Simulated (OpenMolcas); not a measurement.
# A workflow on GaF (SMILES [F][Ga])

Wanted: a single-point energy (singlet GaF, HF/ANO-RCC-MB), then the excited states (singlet GaF, CASSCF(6,6)/ANO-RCC-VDZ), then the vertical excitations (singlet GaF, CASPT2(6,6)/ANO-RCC-VDZ), then the energy (triplet GaF, CASPT2(6,6)/ANO-RCC-VDZ) of FGa. 

The results are computed with OpenMolcas 26.06.

### Step 1. The system as given

GaF has 2 atoms, charge 0, and is taken as a singlet. SMILES: `[F][Ga]`. Geometry: relaxed at PBE0-D4/def2-TZVP.

Bond lengths: F1–Ga2 1.787 Å.

### Step 2. A single-point energy at HF/ANO-RCC-MB (DKH2) (run 1)

step1.input reads:

```
* FGa Hartree-Fock
>>> EXPORT MOLCAS_PRINT=2

&GATEWAY
  Coord
  2
  angstrom
  F        0.000000       0.000000       0.006300
  Ga       0.000000       0.000000       1.792850
  Basis=ANO-RCC-MB
  Group=NoSym

&SEWARD

&SCF
  PrOrbitals=1 1
```

Run with:

```bash
$ export MOLCAS_MEM=1860
$ pymolcas step1.input > step1.log
```

Log:

```text
--- Start Module: gateway ---
[...]
--- Stop Module: gateway /rc=_RC_ALL_IS_WELL_ ---
--- Start Module: seward ---
[...]
      Basis functions           23
--- Stop Module: seward /rc=_RC_ALL_IS_WELL_ ---
[...]
--- Start Module: scf ---
[...]
       Convergence after   9 Iterations
[...]
::    Total SCF energy                              -2041.7053932943
[...]
      Total spin, S                                     0.0000000000
[...]
      Total electronic charge=   40.000000
      Total            charge=   -0.000000
[...]
      Dipole Moment (debye):
      Origin of the operator (angstrom)=    0.0000    0.0000    1.4068
                   X= -3.1804E-11               Y=  4.3497E-12               Z=  1.8405E+00           Total=  1.8405E+00
      Quadrupole Moment (debye*angstrom):
[...]
--- Stop Module: scf /rc=_RC_ALL_IS_WELL_ ---
[...]
```

Run time: 2.5 s. Hardware: 1 thread of Arm Neoverse V1, shared host; peak memory 0.38 GiB.

### Step 3. The vertical excitations at CASSCF(6,6)/ANO-RCC-VDZ (DKH2, RICD fitting, 3 states averaged) (run 2)

step2.inp reads:

```
>>> EXPORT MOLCAS_PRINT=2
&GATEWAY
COORD
2
angstrom
F        0.000000       0.000000       0.006300
Ga       0.000000       0.000000       1.792850
BASIS = ANO-RCC-MB
GROUP = NoSym
&SEWARD
&RASSCF
FILEORB = $CurrDir/step1.ScfOrb
ALTER = 2
1 11 18
1 17 19
SPIN = 1
NACTEL = 6 0 0
INACTIVE = 17
RAS2 = 6
CIROOT = 3 3 1
ORBLISTING = Nothing
>>> COPY $Project.RunFile RUNFIL1
>>> COPY $Project.RasOrb INPORB
&GATEWAY
COORD
2
angstrom
F        0.000000       0.000000       0.006300
Ga       0.000000       0.000000       1.792850
BASIS = ANO-RCC-VDZ
GROUP = NoSym
RICD
&SEWARD
>>> COPY $Project.RunFile RUNFIL2
&EXPBAS
&RASSCF
FILEORB = $Project.ExpOrb
SPIN = 1
NACTEL = 6 0 0
INACTIVE = 17
RAS2 = 6
CIROOT = 3 3 1
ORBLISTING = Nothing
ORBAPPEAR = Compact
```

Run with:

```bash
$ export MOLCAS_MEM=1860
$ pymolcas step2.inp > step2.log
```

Log, cut to the lines that bear on the results:

```text
--- Start Module: gateway ---
[...]
      Basis functions           23
[...]
      Number of active orbitals                  6
[...]
      Spin quantum number                      0.0
[...]
      Active orbitals                            6
[...]
      Number of CSFs                           175
[...]
      Number of root(s) required                 3
[...]
      Convergence after  9 iterations
[...]
      Natural orbitals and occupation numbers for root  1
      sym 1:   1.999886   1.985252   1.931982   0.029873   0.029873   0.023134
      Natural orbitals and occupation numbers for root  2
      sym 1:   1.998339   1.937493   0.997028   1.000000   0.020332   0.046808
      Natural orbitals and occupation numbers for root  3
      sym 1:   1.998339   1.937493   0.997028   0.020332   1.000000   0.046808
      ************************************************************************************************************************
      *                                                    Final results                                                     *
[...]
::    RASSCF root number  1 Total energy:  -2041.72428263
::    RASSCF root number  2 Total energy:  -2041.55034110
::    RASSCF root number  3 Total energy:  -2041.55034110
[...]
      Basis functions           31
[...]
      Convergence after 20 iterations
[...]
      Natural orbitals and occupation numbers for root  1
      sym 1:   1.999836   1.980343   1.936245   0.029946   0.029946   0.023683
      Natural orbitals and occupation numbers for root  2
      sym 1:   1.999006   1.949569   0.997592   0.012157   1.000000   0.041675
      Natural orbitals and occupation numbers for root  3
      sym 1:   1.999006   1.949569   0.997592   1.000000   0.012157   0.041675
      ************************************************************************************************************************
      *                                                    Final results                                                     *
[...]
::    RASSCF root number  1 Total energy:  -2041.77891100
::    RASSCF root number  2 Total energy:  -2041.57216877
::    RASSCF root number  3 Total energy:  -2041.57216877
[...]
      Dipole Moment (debye):
      Origin of the operator (angstrom)=    0.0000    0.0000    1.4068
                   X= -1.4100E-09               Y= -1.6721E-10               Z=  1.4113E+00           Total=  1.4113E+00
      Quadrupole Moment (debye*angstrom):
[...]
```

It took 9.3 s on 1 thread of Arm Neoverse V1, shared host; peak memory 0.38 GiB.

The roots found:

| excited state | energy (eV) |
| --- | --- |
| 1 | 5.626 |
| 2 | 5.626 |

### Step 4. The excited states at CASPT2(6,6)/ANO-RCC-VDZ (DKH2, RICD fitting, ipea shift 0.25 Eh, pt2 variant MS, 3 states averaged) (run 3)

step3.inp reads:

```
>>> EXPORT MOLCAS_PRINT=2
&GATEWAY
Coord
2
angstrom
F        0.000000       0.000000       0.006300
Ga       0.000000       0.000000       1.792850
Basis=ANO-RCC-VDZ
Group=NoSym
RICD
&SEWARD
&RASSCF
FileOrb=$CurrDir/step2.RasOrb
Spin=1
Nactel=6 0 0
Inactive=17
Ras2=6
CIRoot=3 3 1
OrbListing=Nothing
OrbAppear=Compact
&CASPT2
Multistate=all
Imaginary=0.2
&RASSI
NrOfJobIphs=1 all
IphNames
JOBMIX
EJob
```

Run with:

```bash
$ export MOLCAS_MEM=1860
$ pymolcas step3.inp > step3.log
```

Log, cut to the lines that bear on the results:

```text
--- Start Module: gateway ---
[...]
--- Stop Module: gateway /rc=_RC_ALL_IS_WELL_ ---
[...]
      Basis functions           31
[...]
      Number of active orbitals                  6
[...]
      Spin quantum number                      0.0
[...]
      Active orbitals                            6
[...]
      Number of CSFs                           175
[...]
      Number of root(s) required                 3
[...]
      Convergence after  4 iterations
[...]
      printout of CI-coefficients larger than  0.05 for root  1
      energy=   -2041.778914
      conf/sym  111111     Coeff  Weight
             1  222000  -0.97760 0.95570
             4  22u00d  -0.05269 0.00278
            11  220200   0.07972 0.00636
            13  220020   0.07972 0.00636
            16  220002   0.07307 0.00534
            17  2ud200  -0.08012 0.00642
[...]
      Natural orbitals and occupation numbers for root  1
      sym 1:   1.999836   1.980344   1.936246   0.029946   0.029946   0.023682
      Natural orbitals and occupation numbers for root  2
      sym 1:   1.999007   1.949571   0.997593   1.000000   0.012156   0.041674
      Natural orbitals and occupation numbers for root  3
      sym 1:   1.999007   1.949571   0.997593   0.012156   1.000000   0.041674
      ************************************************************************************************************************
      *                                                    Final results                                                     *
[...]
::    RASSCF root number  1 Total energy:  -2041.77891364
::    RASSCF root number  2 Total energy:  -2041.57216745
[...]
      Total electronic charge=   40.000000
      Total            charge=   -0.000000
[...]
::    MS-CASPT2 Root  3     Total energy:  -2041.68637764
[...]
::    RASSI State    1     Total energy:   -2041.90422259370462
::    RASSI State    2     Total energy:   -2041.68637764948608
::    RASSI State    3     Total energy:   -2041.68637763935521
[...]
  SPIN-FREE ENERGIES:
  (Shifted by EMIN (a.u.) =      -2041.9042225937)
 SF State       Relative EMIN(au)   Rel lowest level(eV)    D:o, cm**(-1)      Abs_M
     1             0.0000000000        0.0000000000              0.0000         0.0
     2             0.2178449442        5.9278629189          47811.4388         1.0
     3             0.2178449543        5.9278631945          47811.4411         1.0
[...]
--- Stop Module: rassi /rc=_RC_ALL_IS_WELL_ ---
[...]
```

It took 5.7 s on 1 thread of Arm Neoverse V1, shared host; peak memory 0.24 GiB.

The roots found:

| excited state | energy (eV) | strength |
| --- | --- | --- |
| 1 | 5.928 | 0.2259 |
| 2 | 5.928 | 0.2259 |

### Step 5. The triplet: the energy at CASPT2(6,6)/ANO-RCC-VDZ (DKH2, RICD fitting, ipea shift 0.25 Eh, pt2 variant SS) (run 4)

step4.input reads:

```
&GATEWAY
 COORD
 2
 angstrom
 F        0.000000       0.000000       0.006300
 Ga       0.000000       0.000000       1.792850
 BASIS
 ANO-RCC-VDZ
 GROUP
 NoSym
 RICD

&SEWARD

&RASSCF
 FILEORB
 $CurrDir/step2.RasOrb
 SPIN
 3
 NACTEL
 6 0 0
 INACTIVE
 17
 RAS2
 6
 ORBLISTING
 Nothing
 ORBAPPEAR
 Compact

&CASPT2
 IMAGINARY
 0.2

&RASSI
 NROFJOBIPHS
 1 all
 IPHNAMES
 JOBMIX
 EJOB
```

Run with:

```bash
$ export MOLCAS_MEM=1860
$ pymolcas step4.input > step4.log
```

Log:

```text
--- Start Module: gateway ---
[...]
--- Stop Module: gateway /rc=_RC_ALL_IS_WELL_ ---
[...]
      Basis functions           31
[...]
      Number of active orbitals                  6
[...]
      Spin quantum number                      1.0
[...]
      Active orbitals                            6
[...]
      Number of CSFs                           189
[...]
      Number of root(s) required                 1
[...]
      Convergence after 69 iterations
[...]
      printout of CI-coefficients larger than  0.05 for root  1
      energy=   -2041.691331
      conf/sym  111111     Coeff  Weight
             1  22uu00  -0.98562 0.97144
            20  202u0u  -0.05091 0.00259
            80  20uu02   0.07428 0.00552
            88  uduuud  -0.05276 0.00278
            92  02uu20   0.07109 0.00505
           150  uuuudd   0.05289 0.00280
      Natural orbitals and occupation numbers for root  1
      sym 1:   1.976368   1.969270   1.003703   1.000000   0.023458   0.027200
      ************************************************************************************************************************
      *                                                    Final results                                                     *
[...]
::    RASSCF root number  1 Total energy:  -2041.69133113
[...]
      Total electronic charge=   40.000000
      Total            charge=   -0.000000
[...]
      Dipole Moment (debye):
      Origin of the operator (angstrom)=    0.0000    0.0000    1.4068
                   X=  1.2320E-06               Y= -1.2403E-05               Z=  3.5906E+00           Total=  3.5906E+00
      Quadrupole Moment (debye*angstrom):
[...]
--- Start Module: caspt2 ---
[...]
      E2 (Variational):          -0.0451957839
      Total energy:           -2041.7365269138
[...]
      Reference weight:           0.98256
[...]
::    CASPT2 Root  1     Total energy:  -2041.73652691
[...]
--- Stop Module: caspt2 /rc=_RC_ALL_IS_WELL_ ---
--- Start Module: rassi ---
[...]
 ###    WARNING: EJOB used when HEFF is available, possible                  ###
 ###    extra interaction between states is ignored!                         ###
 ###############################################################################
[...]
::    RASSI State    1     Total energy:   -2041.73652691377970
[...]
  SPIN-FREE ENERGIES:
  (Shifted by EMIN (a.u.) =      -2041.7365269138)
 SF State       Relative EMIN(au)   Rel lowest level(eV)    D:o, cm**(-1)      Abs_M
     1             0.0000000000        0.0000000000              0.0000         0.0
[...]
--- Stop Module: rassi /rc=_RC_ALL_IS_WELL_ ---
[...]
```

It took 7.8 s on 1 thread of Arm Neoverse V1, shared host; peak memory 0.24 GiB.

### Step 6. The series

| run | level | integral approximation | task | partner | energy (Eh) | dipole moment (D) of the reference | wall time |
| --- | --- | --- | --- | --- | --- | --- | --- |
| 1 | HF/ANO-RCC-MB (DKH2) | none | energy | base | -2041.705393 | 1.84 | 2.5 s |
| 2 | CASSCF(6,6)/ANO-RCC-VDZ (DKH2, RICD fitting, 3 states averaged) | RICD | excited | base | -2041.778911 | 2.58 | 9.3 s |
| 3 | CASPT2(6,6)/ANO-RCC-VDZ (DKH2, RICD fitting, ipea shift 0.25 Eh, pt2 variant MS, 3 states averaged) | RICD | excited | base | -2041.904223 | 2.58 | 5.7 s |
| 4 | CASPT2(6,6)/ANO-RCC-VDZ (DKH2, RICD fitting, ipea shift 0.25 Eh, pt2 variant SS) | RICD | energy | triplet | – | – | 7.8 s |

### Step 7. Summary of results

```
                                                                         quantity           value
                  run 3, CASPT2(6,6)/ANO-RCC-VDZ: energy of the lowest of 3 roots  -2041.90422 Eh
                   run 3, CASPT2(6,6)/ANO-RCC-VDZ: dipole moment (CASSCF density)          2.58 D
run 3, CASPT2(6,6)/ANO-RCC-VDZ: lowest excitation energy within this active space         5.93 eV
```

What this shows: In run 1 the basis is minimal, so the values are rough. All runs together took 25 s, the longest 9.3 s. 1 of the 4 runs ended normally but are set aside, since settings or state are in doubt.
